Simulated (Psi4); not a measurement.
# revPBE/cc-pVDZ run of SiCNCl2F (SMILES N#C[Si](F)(Cl)Cl)

Aim: the energy change on altering one bond length of SiCNCl2F at revPBE/cc-pVDZ, from 2 runs. 

Program for the calculation: Psi4 1.11.

18 further runs of the same task are left out: 17 that didn't finish, 1 set aside as unsound or not needed. Runs told in other sessions of the task aren't counted.

**1. The system as given**

The species is SiCNCl2F (6 atoms), meant as a singlet with charge 0. As SMILES, `N#C[Si](F)(Cl)Cl`. The coordinates come from a PBE0-D4/def2-TZVP relaxation.

Bond lengths: N1–C2 1.151 Å, C2–Si3 1.830 Å, Si3–F4 1.572 Å, Si3–Cl5 2.006 Å, Si3–Cl6 2.006 Å. Angles: N1–C2–Si3 179.1°, C2–Si3–F4 107.4°, C2–Si3–Cl5 109.0°, C2–Si3–Cl6 109.0°, F4–Si3–Cl5 109.6°, F4–Si3–Cl6 109.6°, Cl5–Si3–Cl6 112.0°.

**2. The energy at revPBE/cc-pVDZ**

The input, run.py:

```python
import numpy as np
from ase.calculators.psi4 import Psi4
from ase import Atoms

a = Atoms(['N', 'C', 'Si', 'F', 'Cl', 'Cl'], positions=[
    [1.752600, -1.361000, 1.114200],
    [0.923100, -0.763300, 0.585900],
    [-0.381900, 0.210300, -0.249400],
    [-1.471500, -0.801900, -0.758800],
    [0.422900, 1.177100, -1.812500],
    [-1.203100, 1.474700, 1.074300],
])
calc = Psi4(atoms=a, method='revpbe', basis='cc-pVDZ', memory='2200MB', num_threads=1, charge=0, multiplicity=1, label='psi4-calc', reference='rks')
calc.psi4.set_options({'puream': True, 'e_convergence': 1e-09, 'd_convergence': 1e-08, 'scf_type': 'pk', 'dft_radial_points': 99, 'dft_spherical_points': 590})
a.calc = calc

print(f'energy: {a.get_potential_energy():.6f} eV')
```

Started as:

```
$ python run.py
```

psi4-calc.dat:

```text
[...]
  Running in c1 symmetry.
[...]
  Nuclear repulsion =  414.637220120483050
[...]
  Multiplicity = 1
[...]
  Nalpha       = 35
  Nbeta        = 35
[...]
    Number of basis functions: 96
[...]
   @RKS iter   1: -1402.26754454611250   -3.22045e-02   6.33763e-03 ADIIS/DIIS
[...]
   @RKS iter  13: -1402.45564735600033   -6.82121e-13   2.06974e-09 DIIS
[...]
    Orbital Energies [Eh]
    ---------------------
    Doubly Occupied:
       1A   -100.727093     2A   -100.727077     3A    -65.594886
       4A    -24.324683     5A    -14.040618     6A     -9.953189
       7A     -9.217765     8A     -9.217725     9A     -7.033999
      10A     -7.033982    11A     -7.026457    12A     -7.026439
      13A     -7.026341    14A     -7.026323    15A     -5.207140
      16A     -3.614586    17A     -3.613700    18A     -3.612040
      19A     -1.140882    20A     -0.854147    21A     -0.814429
      22A     -0.790114    23A     -0.569877    24A     -0.482387
      25A     -0.447906    26A     -0.441527    27A     -0.398736
      28A     -0.386682    29A     -0.347867    30A     -0.346255
      31A     -0.341473    32A     -0.328720    33A     -0.320367
      34A     -0.320303    35A     -0.314242
[...]
  @RKS Final Energy: -1402.45564735600033
   => Energetics <=
    Nuclear Repulsion Energy =            414.6372201204830503
    One-Electron Energy =               -2761.4813670423654912
    Two-Electron Energy =                1044.4008475913014991
    DFT Exchange-Correlation Energy =    -100.0123480254195414
    Empirical Dispersion Energy =           0.0000000000000000
    VV10 Nonlocal Energy =                  0.0000000000000000
    Total Energy =                      -1402.4556473560003269
[...]
 Multipole Moments:
 ------------------------------------------------------------------------------------
     Multipole            Electronic (a.u.)      Nuclear  (a.u.)        Total (a.u.)
 ------------------------------------------------------------------------------------
 L = 1.  Multiply by 2.5417464519 to convert [e a0] to [Debye]
 Dipole X            :         -1.9578159            1.5047054           -0.4531105
 Dipole Y            :          1.1679523           -0.5990592            0.5688930
 Dipole Z            :         -1.2224933            0.9091388           -0.3133545
 Magnitude           :                                                    0.7919214
[...]
```

On the terminal:

```text
energy: -38162.762002 eV
```

It took 69 s on 1 thread of Intel Xeon Platinum 8259CL at 2.50GHz (Skylake/Cascade Lake), shared host; peak memory 1.2 GiB.

**3. The distorted shape, same level**

The input, ccl2fnsi.in:

```
memory 2200 MB

molecule molecule1 {
  0 1
  N      1.108776    -2.134420     2.364648
  C      0.279276    -1.536720     1.836348
  Si    -1.025724    -0.563120     1.001048
  F     -2.115324    -1.575320     0.491648
  Cl     0.422900     1.177100    -1.812500
  Cl    -1.846924     0.701280     2.324748
  symmetry c1
  no_reorient
  no_com
}

set basis cc-pVDZ
set puream true
set e_convergence 1e-09
set d_convergence 1e-08
set scf_type pk
set dft_radial_points 99
set dft_spherical_points 590

result, w = energy("revpbe", return_wfn=True)
oeprop(w, "WIBERG_LOWDIN_INDICES", "QUADRUPOLE", "DIPOLE", title="REVPBE")
print_variables()
```

Started as:

```
$ psi4 ccl2fnsi.in ccl2fnsi.out -n 1
```

ccl2fnsi.out:

```text
[...]
  Running in c1 symmetry.
[...]
  Nuclear repulsion =  354.778716981974128
[...]
  Multiplicity = 1
[...]
  Nalpha       = 35
  Nbeta        = 35
[...]
    Number of basis functions: 96
[...]
   @RKS iter   1: -1401.99486183138265   -1.74292e-01   7.18271e-03 DIIS/ADIIS
[...]
   @RKS iter  21: -1402.32021045560850   -3.63798e-12   3.95795e-09 DIIS
[...]
    Orbital Energies [Eh]
    ---------------------
    Doubly Occupied:
       1A   -100.769408     2A   -100.662550     3A    -65.634070
       4A    -24.367137     5A    -14.076318     6A     -9.990441
       7A     -9.259503     8A     -9.145005     9A     -7.076137
      10A     -7.068459    11A     -7.067690    12A     -6.965742
      13A     -6.952920    14A     -6.952916    15A     -5.244707
      16A     -3.652068    17A     -3.651750    18A     -3.649507
      19A     -1.179558    20A     -0.887726    21A     -0.840243
      22A     -0.677197    23A     -0.605541    24A     -0.515462
      25A     -0.477992    26A     -0.459218    27A     -0.431065
      28A     -0.383317    29A     -0.374496    30A     -0.364881
      31A     -0.360989    32A     -0.354126    33A     -0.273615
      34A     -0.236465    35A     -0.236450
[...]
  @RKS Final Energy: -1402.32021045560850
   => Energetics <=
    Nuclear Repulsion Energy =            354.7787169819741280
    One-Electron Energy =               -2641.2570702084844925
    Two-Electron Energy =                 983.9908758991200557
    DFT Exchange-Correlation Energy =     -99.8327331282180808
    Empirical Dispersion Energy =           0.0000000000000000
    VV10 Nonlocal Energy =                  0.0000000000000000
    Total Energy =                      -1402.3202104556085033
[...]
 Multipole Moments:
 ------------------------------------------------------------------------------------
     Multipole            Electronic (a.u.)      Nuclear  (a.u.)        Total (a.u.)
 ------------------------------------------------------------------------------------
 L = 1.  Multiply by 2.5417464519 to convert [e a0] to [Debye]
 Dipole X            :         89.8978520          -91.0269207           -1.1290687
 Dipole Y            :         26.6725990          -27.0048666           -0.3322677
 Dipole Z            :       -102.0707867          103.4026842            1.3318975
 Magnitude           :                                                    1.7773995
 L = 2.  Multiply by 1.3450342976 to convert [e a0^2] to [Debye ang]
 Quadrupole XX       :       -485.9260243          446.7548237          -39.1712006
 Quadrupole XY       :        -18.4695595           19.2125438            0.7429842
[...]
```

Run time: 62 s. Hardware: 1 thread of Intel Xeon Platinum 8259CL at 2.50GHz (Skylake/Cascade Lake), shared host; peak memory 1.1 GiB.

**4. Results**

Level: revPBE/cc-pVDZ.

```
                                                           quantity           value
                                          first shape: total energy  -1402.45565 Eh
                                         first shape: dipole moment          2.01 D
                                           first shape: HOMO energy        -8.55 eV
                                           first shape: LUMO energy        -2.07 eV
                                         first shape: HOMO–LUMO gap         6.48 eV
                                      distorted shape: total energy  -1402.32021 Eh
                                     distorted shape: dipole moment          4.52 D
                                       distorted shape: HOMO energy        -6.43 eV
                                       distorted shape: LUMO energy        -6.15 eV
                                     distorted shape: HOMO–LUMO gap         0.29 eV
energy change with the Si3–Cl5 bond stretched from 2.006 to 3.611 Å        3.685 eV
```

In words: One bond (distorted shape) is far stretched, which a spin-restricted single reference describes badly; a broken-symmetry solution may lie lower. With the Si3–Cl5 bond stretched from 2.006 to 3.611 Å the energy rises by 3.69 eV (85 kcal/mol). The first shape isn't relaxed at this level, so the change isn't measured from a minimum. A restricted reference can't describe the breaking bond well at this length.
